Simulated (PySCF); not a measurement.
# SnH2 (SMILES [H][Sn][H]): BCCD(T)/STO-3G

Aim: the energy change on altering one bond length of SnH2 at BCCD(T)/STO-3G, from 2 runs. Input form: a Python script.

Program for the calculation: PySCF 2.14.0.

10 further runs of the same task are left out: 1 that didn't finish, 9 set aside as unsound or not needed.

### 1 The system as given

SnH2: 3 atoms, total charge 0, spin state singlet. SMILES: `[H][Sn][H]`. The shape comes from GFN2-xTB, which is rough for such elements, and wasn't checked as a minimum.

Bond lengths: Sn1–H2 1.800 Å, Sn1–H3 1.800 Å. Angles: H2–Sn1–H3 87.0°.

### 2 A single-point energy at BCCD(T)/STO-3G

job.py

```python
from pyscf import gto, scf, cc
from pyscf.cc.bccd import bccd_kernel_

mol = gto.M(
    atom='''
Sn   0.005160  -0.008860  -0.870070
H    1.236480  -0.017770   0.442810
H   -1.241640   0.026630   0.427260
''',
    charge=0,
    max_memory=1860,
    verbose=4,
    basis='sto-3g',
)

mf = scf.RHF(mol)
mf.conv_tol = 1e-10
mf.kernel()
if not mf.converged:
    mf = mf.newton().run(mf.mo_coeff, mf.mo_occ)

mycc = cc.CCSD(mf, frozen=18).run()
mycc = bccd_kernel_(mycc, diis=True)
e_t = mycc.ccsd_t()
energy = mycc.e_tot + e_t
print(f'total energy: {energy:.8f} hartree')
```

The run is started by

```
$ OMP_NUM_THREADS=1 python job.py
```

The program printed:

```text
PySCF version 2.14.0

[INPUT] num. atoms = 3
[INPUT] num. electrons = 52
[INPUT] charge = 0
[INPUT] spin (= nelec alpha-beta = 2S) = 0
[INPUT] symmetry False subgroup None
[INPUT] Mole.unit = angstrom
[INPUT] Symbol           X                Y                Z      unit          X                Y                Z       unit  Magmom
[INPUT]  1 Sn     0.005160000000  -0.008860000000  -0.870070000000 AA    0.009750986803  -0.016742973464  -1.644194009200 Bohr   0.0
[INPUT]  2 H      1.236480000000  -0.017770000000   0.442810000000 AA    2.336608558502  -0.033580433234   0.836789625219 Bohr   0.0
[INPUT]  3 H     -1.241640000000   0.026630000000   0.427260000000 AA   -2.346359545305   0.050323406697   0.807404383982 Bohr   0.0

nuclear repulsion = 29.6151460569868
number of shells = 13
number of NR pGTOs = 87
number of NR cGTOs = 29
basis = sto-3g
ecp = {}

[... 33 lines left out ...]
converged SCF energy = -5964.37265710648
[... 12 lines left out ...]
Init t2, MP2 energy = -5964.40577843471  E_corr(MP2) -0.0331213282257539
[... 11 lines left out ...]
CCSD converged
[... 23 lines left out ...]
CCSD converged
[... 6 lines left out ...]
frozen orbitals 18
max_cycle = 50
direct = 0
conv_tol = 1e-07
conv_tol_normt = 1e-05
diis_space = 6
diis_start_cycle = 0
diis_start_energy_diff = 1e+09
Init E_corr(CCSD) = -0.054225624270047
cycle = 1  E_corr(CCSD) = -0.0541916408632345  dE = 3.39834068e-05  norm(t1,t2) = 0.0013218
cycle = 2  E_corr(CCSD) = -0.0541932898943315  dE = -1.6490311e-06  norm(t1,t2) = 0.000245071
cycle = 3  E_corr(CCSD) = -0.054198914866806  dE = -5.62497247e-06  norm(t1,t2) = 6.73955e-05
cycle = 4  E_corr(CCSD) = -0.0542014164990423  dE = -2.50163224e-06  norm(t1,t2) = 1.16298e-05
cycle = 5  E_corr(CCSD) = -0.054201440712092  dE = -2.42130497e-08  norm(t1,t2) = 2.09061e-06
CCSD converged
E(CCSD) = -5964.426012734769  E_corr = -0.05420144071209196
BCC iter:    1  E:   -5964.426012734769  dE:    9.608e-07  |t1|:    1.773e-04

******** <class 'pyscf.cc.ccsd.CCSD'> ********
CC2 = 0
CCSD nocc = 8, nmo = 11
frozen orbitals 18
max_cycle = 50
direct = 0
conv_tol = 1e-07
conv_tol_normt = 1e-05
diis_space = 6
diis_start_cycle = 0
diis_start_energy_diff = 1e+09
Init E_corr(CCSD) = -0.0542033562625984
cycle = 1  E_corr(CCSD) = -0.0542070976806115  dE = -3.74141801e-06  norm(t1,t2) = 0.000144977
cycle = 2  E_corr(CCSD) = -0.0542069322243493  dE = 1.65456262e-07  norm(t1,t2) = 2.66494e-05
cycle = 3  E_corr(CCSD) = -0.05420632025851  dE = 6.11965839e-07  norm(t1,t2) = 7.42999e-06
cycle = 4  E_corr(CCSD) = -0.0542060473085519  dE = 2.72949958e-07  norm(t1,t2) = 1.2674e-06
cycle = 5  E_corr(CCSD) = -0.0542060416006496  dE = 5.70790228e-09  norm(t1,t2) = 2.12691e-07
CCSD converged
E(CCSD) = -5964.426012806701  E_corr = -0.05420604160064958
BCC iter:    2  E:   -5964.426012806701  dE:   -7.193e-08  |t1|:    3.414e-07
CCSD(T) correction = -0.00011869444871422
total energy: -5964.42613150 hartree
```

Wall time 0.56 s (1 thread of AMD EPYC 9R45 (Zen 5), shared host); peak memory 0.1 GiB.

### 3 The distorted shape at the same level

input.py

```python
from pyscf import gto, cc
from pyscf.cc.bccd import bccd_kernel_

mol = gto.M(
    atom='''
Sn    -0.455672    -0.013375    -2.140446
H      2.336609    -0.033580     0.836790
H     -2.811782     0.053691     0.311153
''',
    max_memory=1860,
    verbose=4,
    basis='sto-3g',
    unit='bohr',
)

mf = mol.RHF()
mf.conv_tol = 1e-10
mf.kernel()
if not mf.converged:
    mf = mf.newton().run(mf.mo_coeff, mf.mo_occ)

mycc = cc.CCSD(mf, frozen=18).run()
mycc = bccd_kernel_(mycc, diis=True)
e_t = mycc.ccsd_t()
e_final = mycc.e_tot + e_t
print(f'total energy: {e_final:.8f} hartree')
```

The run is started by

```
$ OMP_NUM_THREADS=1 python input.py
```

The program printed:

```text
PySCF version 2.14.0

[INPUT] num. atoms = 3
[INPUT] num. electrons = 52
[INPUT] charge = 0
[INPUT] spin (= nelec alpha-beta = 2S) = 0
[INPUT] symmetry False subgroup None
[INPUT] Mole.unit = bohr
[INPUT] Symbol           X                Y                Z      unit          X                Y                Z       unit  Magmom
[INPUT]  1 Sn    -0.241131238054  -0.007077745196  -1.132675244405 AA   -0.455672000000  -0.013375000000  -2.140446000000 Bohr   0.0
[INPUT]  2 H      1.236480233631  -0.017769770743   0.442810198326 AA    2.336609000000  -0.033580000000   0.836790000000 Bohr   0.0
[INPUT]  3 H     -1.487930956475   0.028412053632   0.164655076709 AA   -2.811782000000   0.053691000000   0.311153000000 Bohr   0.0

nuclear repulsion = 27.1446805615307
number of shells = 13
number of NR pGTOs = 87
number of NR cGTOs = 29
basis = sto-3g
ecp = {}

[... 35 lines left out ...]
converged SCF energy = -5964.32356277033
[... 12 lines left out ...]
Init t2, MP2 energy = -5964.36374915891  E_corr(MP2) -0.0401863885803769
[... 10 lines left out ...]
CCSD converged
[... 23 lines left out ...]
CCSD converged
[... 21 lines left out ...]
CCSD converged
[... 3 lines left out ...]
******** <class 'pyscf.cc.ccsd.CCSD'> ********
CC2 = 0
CCSD nocc = 8, nmo = 11
frozen orbitals 18
max_cycle = 50
direct = 0
conv_tol = 1e-07
conv_tol_normt = 1e-05
diis_space = 6
diis_start_cycle = 0
diis_start_energy_diff = 1e+09
Init E_corr(CCSD) = -0.0684590616133849
cycle = 1  E_corr(CCSD) = -0.0684798098687163  dE = -2.07482553e-05  norm(t1,t2) = 0.000555841
cycle = 2  E_corr(CCSD) = -0.0684783367890623  dE = 1.47307965e-06  norm(t1,t2) = 7.84802e-05
cycle = 3  E_corr(CCSD) = -0.0684752383029457  dE = 3.09848612e-06  norm(t1,t2) = 2.55533e-05
cycle = 4  E_corr(CCSD) = -0.0684739474915095  dE = 1.29081144e-06  norm(t1,t2) = 5.71057e-06
cycle = 5  E_corr(CCSD) = -0.0684738495418853  dE = 9.79496241e-08  norm(t1,t2) = 8.80788e-07
CCSD converged
E(CCSD) = -5964.39052298653  E_corr = -0.06847384954188532
BCC iter:    2  E:   -5964.390522986530  dE:   -1.704e-08  |t1|:    6.599e-06
CCSD(T) correction = -0.000138111196663941
total energy: -5964.39066110 hartree
```

Wall time 0.58 s (1 thread of AMD EPYC 9R45 (Zen 5), shared host); peak memory 0.12 GiB.

### 4 Summary of results

At BCCD(T)/STO-3G, 18 core orbitals frozen:

| quantity | value |
| --- | --- |
| first shape: total energy | -5964.42613 Eh |
| first shape: correlation energy (18 core orbitals frozen) | -53.5 mEh |
| first shape: (T) correction | -0.12 mEh |
| distorted shape: total energy | -5964.39066 Eh |
| distorted shape: correlation energy (18 core orbitals frozen) | -67.1 mEh |
| distorted shape: (T) correction | -0.14 mEh |
| energy change with the Sn1–H2 bond stretched from 1.800 to 2.160 Å | 0.965 eV |

In words: With the Sn1–H2 bond stretched from 1.800 to 2.160 Å the energy rises by 0.97 eV (93.1 kJ/mol). The first shape isn't relaxed at this level, so the change isn't measured from a minimum. The minimal basis adds a large error of its own. The triples (first shape) make up 0.2 % of the correlation energy. Relativity is left out (first shape) although the molecule holds a heavy atom. The triples (distorted shape) make up 0.2 % of the correlation energy. Relativity is left out (distorted shape) although the molecule holds a heavy atom.
